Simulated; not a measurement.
# Mo5B2P (I4/mcm): from the first guess to the electronic structure, part 2 of 4

Aim: bring Mo5B2P (I4/mcm) to zero pressure, then compute its bands, density of states and charges.

DFT r²SCAN, scalar-relativistic, plane waves, PAW (the target; the first runs use scalar-relativistic PBE). The steps go on from the part before.

**3. First run at r²SCAN**

The input, input.yaml:

```yaml
crystal:
  lattice:
    - [-2.9957472465, 2.9957472465, 5.5655890678]
    - [2.9957472465, -2.9957472465, 5.5655890678]
    - [2.9957472465, 2.9957472465, -5.5655890678]
  atoms:
    - { symbol: P, position: [0.25, 0.25, 0.0] }
    - { symbol: P, position: [0.75, 0.75, 0.0] }
    - { symbol: B, position: [0.8809889607, 0.3809889607, 0.2619779213] }
    - { symbol: B, position: [0.3809889607, 0.1190110393, 0.5] }
    - { symbol: B, position: [0.1190110393, 0.6190110393, 0.7380220787] }
    - { symbol: B, position: [0.6190110393, 0.8809889607, 0.5] }
    - { symbol: Mo, position: [0.8059444871, 0.3059444871, 0.8313262862] }
    - { symbol: Mo, position: [0.3059444871, 0.474618201, 0.5] }
    - { symbol: Mo, position: [0.474618201, 0.974618201, 0.1686737138] }
    - { symbol: Mo, position: [0.974618201, 0.8059444871, 0.5] }
    - { symbol: Mo, position: [0.6940555129, 0.525381799, 0.5] }
    - { symbol: Mo, position: [0.1940555129, 0.6940555129, 0.1686737138] }
    - { symbol: Mo, position: [0.025381799, 0.1940555129, 0.5] }
    - { symbol: Mo, position: [0.525381799, 0.025381799, 0.8313262862] }
    - { symbol: Mo, position: [0.0, 0.0, 0.0] }
    - { symbol: Mo, position: [0.5, 0.5, 0.0] }
basis:
  ecutwfc: 500
  ecutrho_ratio: 4
kpoints:
  mp_grid: { grid: [8, 8, 8] }
hamiltonian:
  xc: r2scan
scf:
  occupations: { method: gaussian, width: 0.05 }
output:
  forces: true
  stress: true
  eigenvalues: true
relax:
  f_tol: 0.02
  max_steps: 40
  cell: { stress_tol: 0.2, fix: [volume] }
```

Command:

```
$ dft run input.yaml --threads 4 --pin off --max-ram 10240MiB --backend cpu --events-out ev --progress --plain --runs-dir out
```

Log:

```text
Warning: RAYON_NUM_THREADS=4 ignored (pool sized by the plan → 4); use --threads N
Engine: dft, x86_64-unknown-linux-gnu
Pseudopotentials: kind: paw
Pseudopotential: P, paw, valence charge 5, recommended cutoff 500 eV (meta_gga), P.paw
Pseudopotential: B, paw, valence charge 3, recommended cutoff 500 eV (meta_gga), B.paw
Pseudopotential: Mo, paw, valence charge 14, recommended cutoff 500 eV (meta_gga), Mo.paw
Functional definition: r2SCAN
  parameter k0 = 0.174
  parameter k1 = 0.065
  parameter a1 = 4.9479
  exchange = r2scan_x(k0 = k0, k1 = k1, a1 = a1)
  correlation = r2scan_c
Crystal: 16 atoms, lattice volume = 199.794 Å³
Basis set: ecut = 500 eV, 5037 PW (Γ), exchange–correlation on 216×216×216 points (64 copies of the dense FFT grid, shifted against one another)
Bands: 98, of which v1, the nominal top of the filled ones, is band 81 counted from 1 (80 counted from 0)
Symmetry: 16 space group operations
Space group: I4/mcm (ITA 140), of the structure as read, at distance tolerance 5.8e-5 Å
k-points: 59 of 512
Non-local potential: P, projectors of the file, l = 0: 2, l = 1: 2, l = 2: 2
Non-local potential: B, projectors of the file, l = 0: 2, l = 1: 2, l = 2: 1
Non-local potential: Mo, projectors of the file, l = 0: 3, l = 1: 2, l = 2: 2, l = 3: 1
PAW form: soft (Blöchl's): semilocal exchange-correlation on the pseudo side does not see the compensation charge
PAW frozen core: P, regenerated for the run's functional (the file was generated under x = pbe(κ = 0.804, μ = 0.2195149727645171), c = pbe(β = 0.06672455060314922))
PAW frozen core: B, regenerated for the run's functional (the file was generated under x = pbe(κ = 0.804, μ = 0.2195149727645171), c = pbe(β = 0.06672455060314922))
PAW frozen core: Mo, regenerated for the run's functional (the file was generated under x = pbe(κ = 0.804, μ = 0.2195149727645171), c = pbe(β = 0.06672455060314922))
PAW one-centre angular grid: P, 302 points (default); XC on 160 Gauss nodes
PAW one-centre angular grid: B, 302 points (default); XC on 160 Gauss nodes
PAW one-centre angular grid: Mo, 590 points (default); XC on 160 Gauss nodes
Initial density: superposition of atomic densities (neutral atoms: chi_scale 0, normalization atom), corrected by the library's trained network
Initial wavefunctions: pseudopotential atomic-orbital guess
Functional: x = r2scan, c = r2scan; τ floored in thin density (d = 2e-4 eV/Å³)
SCF iter   1: F=—  HF=-51827.443535 eV  |F-HF|=—  |Δ(HF+E_count)|=         —  Δρ=9.08e-3  dr2=8.57e-2  dr2_τ=5.74e-1  ethr=1.77e-3  ⟨swp⟩=6.1  Hψ=20462  notcnv=0  defer=18
preconditioner: auto → Kerker (q_TF=auto, 2.635 Å⁻¹)  [metal: Δε(μ)=0.006 eV  Ē_g=6.153 eV  σ=0.050 eV  W_gap=0.07  n_scr=60 (ndim 8)  ℏωp=23.8 eV  f_vac=0.000  D(μ)=9.83/eV (n_scr^D=88)]
SCF iter   2: F=—  HF=-51827.561038 eV  |F-HF|=—  |Δ(HF+E_count)|=   1.18e-1  Δρ=5.51e-3  dr2=3.15e-2  dr2_τ=1.33e-3  ethr=5.29e-5  ⟨swp⟩=2.0  Hψ=9578  notcnv=0  defer=511
SCF iter   3: F=—  HF=-51827.560636 eV  |F-HF|=—  |Δ(HF+E_count)|=   4.03e-4  Δρ=1.63e-3  dr2=1.02e-2  dr2_τ=2.04e-3  ethr=1.94e-5  ⟨swp⟩=2.0  Hψ=9883  notcnv=0  defer=511
SCF iter   4: F=—  HF=-51827.559879 eV  |F-HF|=—  |Δ(HF+E_count)|=   7.57e-4  Δρ=4.70e-4  dr2=6.09e-4  dr2_τ=1.41e-4  ethr=6.32e-6  ⟨swp⟩=2.0  Hψ=7130  notcnv=0  defer=511
SCF iter   5: F=—  HF=-51827.559895 eV  |F-HF|=—  |Δ(HF+E_count)|=   1.66e-5  Δρ=1.87e-4  dr2=5.93e-5  dr2_τ=6.54e-6  ethr=3.76e-7  ⟨swp⟩=2.0  Hψ=7468  notcnv=0  defer=511
SCF iter   6: F=—  HF=-51827.559635 eV  |F-HF|=—  |Δ(HF+E_count)|=   2.60e-4  Δρ=3.30e-5  dr2=3.11e-6  dr2_τ=2.39e-7  ethr=3.66e-8  ⟨swp⟩=2.0  Hψ=7874  notcnv=0  defer=511
SCF iter   7: F=—  HF=-51827.559635 eV  |F-HF|=—  |Δ(HF+E_count)|=   2.85e-7  Δρ=6.99e-6  dr2=1.13e-7  dr2_τ=1.97e-8  ethr=1.92e-9  ⟨swp⟩=2.1  Hψ=7611  notcnv=0  defer=511
SCF iter   8: F=-51827.559635 eV  HF=-51827.559635 eV  |F-HF|=2.29e-9  |Δ(HF+E_count)|=   3.11e-9  Δρ=1.59e-6  dr2=5.91e-9  dr2_τ=6.92e-10  ethr=6.17e-11  ⟨swp⟩=9.2  Hψ=21330  notcnv=0
SCF 1 converged in 8 iterations: F = -51827.559635 eV  dr2 = 5.91e-9
relax step   1: F+E_penalty+E_count = -51827.55963535 eV  Δ(F+E_penalty+E_count) = +0.000e0 eV  max|allowed force component| = 1.103e-1 eV/Å  Δτ_max = 0.0000 Å  P = -3.111 GPa  Ω = 199.794 Å³  fix = [volume]  reactions: volume -3.111 GPa  (8 SCF iters, dr2 threshold 1.00e-7 eV, accepted)
[... 12 lines left out ...]
relax step   2: F+E_penalty+E_count = -51827.56413062 eV  Δ(F+E_penalty+E_count) = -4.495e-3 eV  max|allowed force component| = 8.155e-2 eV/Å  Δτ_max = 0.0147 Å  P = -2.773 GPa  Ω = 199.794 Å³  energy of the carried Pulay correction = +2.847e-17 eV  fix = [volume]  reactions: volume -2.773 GPa  (7 SCF iters, dr2 threshold 7.60e-7 eV, accepted)
[... 9 lines left out ...]
relax step   3: F+E_penalty+E_count = -51827.56598206 eV  Δ(F+E_penalty+E_count) = -1.851e-3 eV  max|allowed force component| = 2.581e-2 eV/Å  Δτ_max = 0.0034 Å  P = -2.874 GPa  Ω = 199.794 Å³  energy of the carried Pulay correction = -1.423e-17 eV  fix = [volume]  reactions: volume -2.874 GPa  (6 SCF iters, dr2 threshold 4.16e-7 eV, accepted)
[... 9 lines left out ...]
relax step   4: F+E_penalty+E_count = -51827.56640255 eV  Δ(F+E_penalty+E_count) = -4.205e-4 eV  max|allowed force component| = 1.469e-2 eV/Å  Δτ_max = 0.0030 Å  P = -2.879 GPa  Ω = 199.794 Å³  energy of the carried Pulay correction = -5.693e-17 eV  fix = [volume]  reactions: volume -2.879 GPa  (6 SCF iters, dr2 threshold 4.16e-8 eV, accepted)
[... 9 lines left out ...]
relax step   5: F+E_penalty+E_count = -51827.56639256 eV  Δ(F+E_penalty+E_count) = +9.992e-6 eV  max|allowed force component| = 1.470e-2 eV/Å  Δτ_max = 0.0000 Å  P = -2.879 GPa  Ω = 199.794 Å³  fix = [volume]  reactions: volume -2.879 GPa  stress off target by 9.59e-3 GPa on what of the cell is left free  SCF on the basis re-selected at this cell (its energy is not comparable with the rows above)  (4 SCF iters)
basis re-selected at this cell: Δ(F+E_penalty+E_count) = +9.992e-6 eV, ΔP = -0.000 GPa vs the last step (what re-selecting the basis moved, of the pressure what is left beyond the Pulay correction that the steps carried, after the strain that the cell walked since its last selection, with what the two solves' SCF thresholds leave and, on support functions, any second-order correction that the steps lacked; it is no measure of the basis error at this ecutwfc). This SCF's stress stands 9.59e-3 GPa from its target on what of the cell is left free (relax.cell.stress_tol is 2.00e-1 GPa) and its largest allowed force component is 1.47e-2 eV/Å (relax.f_tol is 2.00e-2 eV/Å): within both
SCF converged after 4 iterations
Free energy (F): -51827.566393 eV
Harris-Foulkes:  -51827.566393 eV  (|F-HF|=1.38e-10)
Internal energy: -51827.554930 eV  (E = F + TS)
E sigma→0 (E₀):  -51827.560661 eV
Entropy (-TS):   -0.011463 eV (-0.716 meV/atom)
Fermi energy:    20.097661 eV
--- Per-component energies (eV) ---
  E_band       = -599.916365
  E_kinetic    = 4755.508225
  E_local      = -8585.551597  (includes V_loc(G=0)·N_el)
  E_nonlocal   = 1529.773305
  E_hartree    = 2931.098452
  E_xc         = -2038.006558
  E_vxc        = -2874.109654  (∫ρ·V_xc dr)
  E_paw        = -33643.966824  (= ΣΔE_a)
  E_vpaw       = -1471.952856  (= ΣTr[D̂ρ^β])
  E_aug_tail   = 0.000028  (compensation charges beyond the density's cutoff)
  E_vtau       = 184.219727  (kinetic-family band-sum trace: ∫τ·v_τ [+ j·A + Jᵃ·Aᵃ] dr)
  E_ewald      = -16773.942472
  E_core_change = -2.467489  (= ΣΔE_core)
  E_smearing   = -0.011463  (= −TS)
  E_closure    = 0.000000  (closes the sum)
  Σ components = -51827.566393   (vs F -51827.566393, Δ=0.00e0)
--- Forces (eV/Å), atoms counted from 1 ---
  atom   1  P      0.00000000     0.00000000     0.00000000
  atom   2  P      0.00000000    -0.00000000     0.00000000
  atom   3  B      0.01469502     0.01469502     0.00000000
  atom   4  B     -0.01469502     0.01469502     0.00000000
  atom   5  B     -0.01469502    -0.01469502     0.00000000
  atom   6  B      0.01469502    -0.01469502     0.00000000
  atom   7  Mo    -0.00159731    -0.00159731    -0.00397992
  atom   8  Mo     0.00159731    -0.00159731    -0.00397992
  atom   9  Mo     0.00159731     0.00159731    -0.00397992
  atom  10  Mo    -0.00159731     0.00159731    -0.00397992
  atom  11  Mo    -0.00159731     0.00159731     0.00397992
  atom  12  Mo     0.00159731     0.00159731     0.00397992
  atom  13  Mo     0.00159731    -0.00159731     0.00397992
  atom  14  Mo    -0.00159731    -0.00159731     0.00397992
  atom  15  Mo     0.00000000    -0.00000000     0.00000000
  atom  16  Mo     0.00000000     0.00000000    -0.00000000
  max |Σ_I F_I| component: 4.55e-18 eV/Å
--- Stress (GPa, compression-positive) ---
       -2.873829       0.000000       0.000000
        0.000000      -2.873829       0.000000
        0.000000       0.000000      -2.888214
  P = ⅓ Tr σ = -2.8786 GPa (-28.786 kbar)
--- Band table (eV; the first three rows and the last of 59) ---
  k-point 0: bands = ["-43.3774", "-43.2268", "-43.1967", "-43.1880", "-43.1740", "-43.1740", "-43.1621", "-43.1470", "-43.1470", "-43.1122", "-17.2640", "-17.1796", "-17.1796", "-17.0049", "-16.9979", "-16.9979", "-16.9853", "-16.9060", "-16.8761", "-16.7424", "-16.7424", "-16.6804", "-16.6687", "-16.6293", "-16.5693", "-16.5693", "-16.4990", "-16.4796", "-16.4462", "-16.4199", "-16.3110", "-16.3110", "-16.3009", "-16.3009", "-16.2085", "-16.2085", "-16.1919", "-16.1909", "-16.1440", "-16.1440", "6.4448", "7.6001", "9.3138", "9.5097", "12.2990", "12.2990", "12.7552", "13.2374", "13.2374", "13.8003", "13.9286", "14.3234", "14.5967", "14.5967", "14.7145", "15.2465", "15.4785", "15.6640", "15.7356", "15.7356", "15.9198", "15.9198", "16.4618", "16.4618", "16.4737", "16.5169", "16.8558", "16.8558", "16.8590", "16.8757", "16.9232", "18.0060", "18.0060", "18.0421", "18.0887", "18.1251", "18.2970", "19.6441", "19.6441", "20.4007", "20.4007", "20.5339", "20.6455", "20.6668", "20.8310", "20.8313", "20.8313", "20.8969", "20.8969", "21.1889", "21.4147", "21.5505", "21.9391", "21.9962", "22.0719", "22.1751", "22.1751", "22.4740"]
[... 3 lines left out ...]
--- Relaxed structure (4 steps of the walk, 4 accepted, 1 SCFs on fresh bases) ---
  F+E_penalty+E_count = -51827.56639256 eV   max|allowed force component| = 1.470e-2 eV/Å   (the final SCF, on the basis selected at the relaxed cell)
  cell:  # Å, volume = 199.7936 Å³
    - [-2.992797635742281, 2.992797635742281, 5.576565026151474]
    - [2.992797635742281, -2.992797635742281, 5.576565026151474]
    - [2.992797635742281, 2.992797635742281, -5.576565026151474]
  atoms:
    - { symbol: P, position: [0.25, 0.25, 2.2619610469311884e-20] }
    - { symbol: P, position: [0.75, 0.75, 2.261961046931188e-20] }
    - { symbol: B, position: [0.8819203965233333, 0.38192039652333315, 0.2638407930466665] }
    - { symbol: B, position: [0.3819203965233333, 0.11807960347666674, 0.5] }
    - { symbol: B, position: [0.11807960347666671, 0.6180796034766667, 0.7361592069533334] }
    - { symbol: B, position: [0.6180796034766667, 0.8819203965233333, 0.5] }
    - { symbol: Mo, position: [0.8065853972243956, 0.3065853972243957, 0.8338511822519034] }
    - { symbol: Mo, position: [0.3065853972243956, 0.4727342149724923, 0.5] }
    - { symbol: Mo, position: [0.47273421497249246, 0.9727342149724924, 0.16614881774809664] }
    - { symbol: Mo, position: [0.9727342149724925, 0.8065853972243958, 0.5000000000000001] }
    - { symbol: Mo, position: [0.6934146027756044, 0.5272657850275078, 0.5000000000000001] }
    - { symbol: Mo, position: [0.1934146027756044, 0.6934146027756043, 0.16614881774809664] }
    - { symbol: Mo, position: [0.027265785027507677, 0.1934146027756044, 0.5] }
    - { symbol: Mo, position: [0.5272657850275076, 0.027265785027507733, 0.8338511822519034] }
    - { symbol: Mo, position: [-4.8829499918144404e-20, -3.751969468348829e-20, 2.2619610469312016e-20] }
    - { symbol: Mo, position: [0.5, 0.5, 2.2619610469312095e-20] }
```

Run time: 2 min. Hardware: 4 threads of Intel Xeon Platinum 8488C (Sapphire Rapids), shared host; peak memory 2.2 GiB.

How the relaxation went:

```
step  energy from step 1 (meV/atom)  largest force component (eV/Å)  pressure (GPa)  volume (Å³/atom)
   1                            0.0                           0.110           -3.11            12.487
   2                           -0.3                           0.082           -2.77            12.487
   3                           -0.4                           0.026           -2.87            12.487
   4                           -0.4                           0.015           -2.88            12.487
   5                           -0.4                           0.015           -2.88            12.487
```

Step 1 is the start. Step 5 repeats the geometry before it on a plane-wave basis chosen anew for the final cell, which leaves the energy as it was. The run keeps the 16 symmetry operations that it found, so it can't reach a distortion that breaks them.

Read off: volume 12.487 Å³/atom, pressure -2.88 GPa, metallic.

(Part 2 of 4 ends here.)
